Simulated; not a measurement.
**AcSb (hBN): a single-point run**

Aim: a sound single-point run of AcSb (hBN). The structure is shown as the input types it.

Program: an electronic-structure code. Level of theory: DFT PBEsol, scalar-relativistic, plane waves, PAW. These are calculated values, not measurements.

4 further runs of the same task are left out: 1 that didn't finish, 3 set aside as unsound or not needed.

## 1. The system as given

Symmetry: P6_3/mmc, No. 194, hexagonal system. Conventional cell: a = 5.432 Å, b = 5.432 Å, c = 16.572 Å, α = 90.00°, β = 90.00°, γ = 120.00°. Around Ac (site symmetry -6m2) lie 3 Sb at 3.14 Å. Sb (site symmetry -6m2) has 3 Ac at 3.14 Å as nearest neighbours.

As a file:

```
Ac Sb
1.0
     5.43236    0.00000    0.00000
    -2.71618    4.70456    0.00000
     0.00000    0.00000   16.57160
Ac Sb
2 2
Direct
  0.33333 0.66667 0.25000
  0.66667 0.33333 0.75000
  0.33333 0.66667 0.75000
  0.66667 0.33333 0.25000
```

## 2. The run

Input file input.yaml:

```yaml
crystal:
  lattice:
    - [5.432356021381, 0.0, 0.0]
    - [-2.71617801069, 4.704558316917, 0.0]
    - [0.0, 0.0, 16.5716041764]
  atoms:
    - { symbol: Ac, position: [0.3333333333333, 0.6666666666667, 0.25] }
    - { symbol: Ac, position: [0.6666666666667, 0.3333333333333, 0.75] }
    - { symbol: Sb, position: [0.3333333333333, 0.6666666666667, 0.75] }
    - { symbol: Sb, position: [0.6666666666667, 0.3333333333333, 0.25] }
basis:
  ecutwfc: 600
  ecutrho_ratio: 5
kpoints:
  mp_grid: { grid: [1, 1, 1] }
hamiltonian:
  xc: pbesol
scf:
  occupations: { method: gaussian, width: 0.05 }
  max_iter: 100
output:
  forces: true
  stress: true
```

Started as:

```console
$ dft run input.yaml --threads 4 --pin off --max-ram 4096MiB --backend cpu --events-out ev --progress --plain --runs-dir out
```

What it wrote (excerpt; [...] marks lines left out):

```text
Warning: RAYON_NUM_THREADS=4 ignored (pool sized by the plan → 4); use --threads N
[...]
Pseudopotentials: kind: paw
Pseudopotential: Ac, paw, valence charge 21, recommended cutoff 590 eV (normal), Ac.paw
Pseudopotential: Sb, paw, valence charge 15, recommended cutoff 420 eV (normal), Sb.paw
Functional definition: PBEsol
[...]
Crystal: 4 atoms, lattice volume = 423.518 Å³
Basis set: ecut = 600 eV, 14107 PW (Γ), exchange–correlation on 100×100×300 points (8 copies of the dense FFT grid, shifted against one another)
Bands: 41, of which v1, the nominal top of the filled ones, is band 36 counted from 1 (35 counted from 0)
Symmetry: 24 space group operations
Space group: P63/mmc (ITA 194), of the structure as read, at distance tolerance 7.5e-5 Å
k-points: 1
[...]
SCF iter   1: F=—  HF=-44537.024567 eV  |F-HF|=—  |Δ(HF+E_count)|=         —  Δρ=2.29e-2  dr2=7.84e0  ethr=3.10e-3  ⟨swp⟩=7.0  Hψ=166  notcnv=0
[...]
SCF iter  10: F=-44534.601360 eV  HF=-44534.601360 eV  |F-HF|=5.39e-8  |Δ(HF+E_count)|=   4.66e-7  Δρ=1.02e-6  dr2=7.06e-9  ethr=1.39e-10  ⟨swp⟩=5.0  Hψ=127  notcnv=0
[...]
SCF converged after 10 iterations
Free energy (F): -44534.601360 eV
[...]
E sigma→0 (E₀):  -44534.601360 eV
Fermi energy:    1.666330 eV
[...]
--- Forces (eV/Å), atoms counted from 1 ---
  atom   1  Ac    -0.00000000     0.00000000     0.00000000
  atom   2  Ac     0.00000000    -0.00000000     0.00000000
  atom   3  Sb    -0.00000000     0.00000000     0.00000000
  atom   4  Sb     0.00000000    -0.00000000     0.00000000
[...]
--- Stress (GPa, compression-positive) ---
       -4.477733       0.000000       0.000000
        0.000000      -4.477733       0.000000
        0.000000       0.000000      -0.039494
  P = ⅓ Tr σ = -2.9983 GPa (-29.983 kbar)
```

Wall time 2.3 s (4 threads of Arm Neoverse V1, shared host); peak memory 1.1 GiB.

## 3. Checking the result

The program finished normally. That alone doesn't make the input a sound one.

In the input, kpoints.mp_grid.grid is [1, 1, 1]. The zone is sampled at a single point, which suits only large cells or molecules.

The test: set kpoints.mp_grid.grid to [6, 6, 2].

## 4. A check with that setting changed

Besides the cure, the input differs in scf.max_iter, kpoints.band_path, scf.n_extra_bands, output requests.

Input file input.yaml:

```yaml
crystal:
  lattice:
    - [5.4323560214, 0.0, 0.0]
    - [-2.7161780107, 4.7045583169, 0.0]
    - [0.0, 0.0, 16.5716041764]
  atoms:
    - { symbol: Ac, position: [0.3333333333, 0.6666666667, 0.25] }
    - { symbol: Ac, position: [0.6666666667, 0.3333333333, 0.75] }
    - { symbol: Sb, position: [0.3333333333, 0.6666666667, 0.75] }
    - { symbol: Sb, position: [0.6666666667, 0.3333333333, 0.25] }
basis:
  ecutwfc: 600
  ecutrho_ratio: 5
kpoints:
  mp_grid: { grid: [6, 6, 2] }
  band_path:
    path:
      - [[0.0, 0.0, 0.0], [0.5, 0.0, 0.0], [0.33333333, 0.33333333, 0.0], [0.0, 0.0, 0.0], [0.0, 0.0, 0.5], [0.5, 0.0, 0.5], [0.33333333, 0.33333333, 0.5], [0.0, 0.0, 0.5]]
      - [[0.5, 0.0, 0.5], [0.5, 0.0, 0.0]]
      - [[0.33333333, 0.33333333, 0.5], [0.33333333, 0.33333333, 0.0]]
    npoints: 14
hamiltonian:
  xc: pbesol
scf:
  occupations: { method: gaussian, width: 0.05 }
  n_extra_bands: 21
output:
  forces: true
  stress: true
  eigenvalues: true
  populations: true
  hubbard: { sites: [{ species: Ac, l: f }] }
  dos: { projected: true, de: 0.02, nscf_kmesh: { grid: [9, 9, 3] } }
  bader: false
  write_density: true
  write_potential: true
  elf: true
  volumetric_format: npy
```

Started as:

```console
$ dft run input.yaml --threads 4 --pin off --max-ram 4096MiB --backend cpu --events-out ev --progress --plain --runs-dir out
```

The main lines of its log:

```text
[...]
Basis set: ecut = 600 eV, 14107 PW (Γ), exchange–correlation on 100×100×300 points (8 copies of the dense FFT grid, shifted against one another)
[...]
k-points: 14 of 72
[...]
SCF iter   1: F=—  HF=-44535.123502 eV  |F-HF|=—  |Δ(HF+E_count)|=         —  Δρ=2.21e-2  dr2=7.69e0  ethr=3.10e-3  ⟨swp⟩=12.9  Hψ=5241  notcnv=0  defer=47
preconditioner: auto → Resta (q_TF=auto, 2.031 Å⁻¹)  ε∞=2.0  [insulator: Δε(μ)=2.082 eV  Ē_g=7.235 eV  σ=0.050 eV  W_gap=1.00  n_scr=64 (ndim 8)  ℏωp=7.2 eV  f_vac=0.436  D(μ)=0.00/eV (n_scr^D=0)  ε∞_Penn≈2.0]
SCF iter   2: F=—  HF=-44532.835999 eV  |F-HF|=—  |Δ(HF+E_count)|=    2.29e0  Δρ=9.48e-3  dr2=1.05e0  ethr=3.10e-3  ⟨swp⟩=3.0  Hψ=1245  notcnv=0  defer=192
[...]
SCF iter   7: F=—  HF=-44532.620061 eV  |F-HF|=—  |Δ(HF+E_count)|=   2.77e-5  Δρ=2.19e-5  dr2=1.70e-6  ethr=3.85e-8  ⟨swp⟩=2.9  Hψ=1270  notcnv=0  defer=196
SCF iter   8: F=-44532.620066 eV  HF=-44532.620066 eV  |F-HF|=4.89e-7  |Δ(HF+E_count)|=   4.16e-6  Δρ=3.62e-6  dr2=5.49e-8  ethr=1.39e-10  ⟨swp⟩=24.2  Hψ=8995  notcnv=0
[...]
SCF converged after 8 iterations
Free energy (F): -44532.620066 eV
[...]
E sigma→0 (E₀):  -44532.620066 eV
Fermi energy:    1.848521 eV
[...]
  P = ⅓ Tr σ = -0.0000 GPa (-0.000 kbar)
[...]
```

Wall time 63 s (4 threads of Arm Neoverse V1, shared host); peak memory 2.6 GiB.

Density in a lattice plane of the grid's cell (edges 5.43 and 16.57 Å, at 0.333 of the third edge), which holds Ac and Sb.

Ten even steps from ' ' (-0.14 e/Å³) to '@' (15.40 e/Å³):
```
                
                
                
          ..    
        ..%%##  
          ..    
                
                
                
                
                
                
                
                
          @@==  
                
                
                
                
                
```
Columns run along the first of these edges and rows up along the second, over one cell in 8 and 20 even steps from the bottom left corner. Atoms in the plane (fractional): Ac at (0.67, 0.75), Sb at (0.67, 0.25).

ELF in the same plane.

Ten even steps from ' ' (0.00) to '@' (0.73):
```
                
::----..        
==####::  ....  
==@@%%::##@@@@==
==@@%%--@@  ::##
==@@%%::##@@@@==
==####::  ....  
::----..        
                
                
        ......  
::    --++++++++
==    **@@@@@@@@
==  ..##%%==++@@
==....##++    ##
==  ..####==++@@
==    **@@@@@@@@
::    --++++++++
        ......  
                
```
Columns run along the first of these edges and rows up along the second, over one cell in 8 and 20 even steps from the bottom left corner. Atoms in the plane (fractional): Ac at (0.67, 0.75), Sb at (0.67, 0.25).

Both are smooth fields of the valence electrons: close to the nuclei they are not physical.

The highest ELF values outside the cores: 0.73 beside Sb, off the lines to its neighbours, 1.6 Å from Sb.

| run | ending | energy change | pressure (GPa) | gap (eV) | force (eV/Å) | cycles | time |
| --- | --- | --- | --- | --- | --- | --- | --- |
| first try | converged | -495.3 meV/atom | -3.0 | 1.19 | 0.00 | 10 | 2.3 s |
| second try | converged | 0 | 0.0 | 1.00 | 0.00 | 8 | 63 s |

## 5. What came out

```
                           quantity                     value
                          first try  converged, 10 SCF cycles
                 fault in the input               one k-point
                         second try   converged, 8 SCF cycles
energy (zero set by the potentials)            -44532.6201 eV
                           pressure                  0.00 GPa
                    gap on the mesh                   1.00 eV
                      largest force                0.000 eV/Å
```

What this shows: Both runs converge, but the first lies -495.3 meV/atom from the second; on mending, the pressure goes from -3.0 to 0.0 GPa, the gap on the mesh goes from 1.19 to 1.00 eV. The second, on usual settings, is the one to trust of the two, though its own convergence isn't tested here. The gap of the reference lacks spin-orbit coupling, though the cell holds Ac.
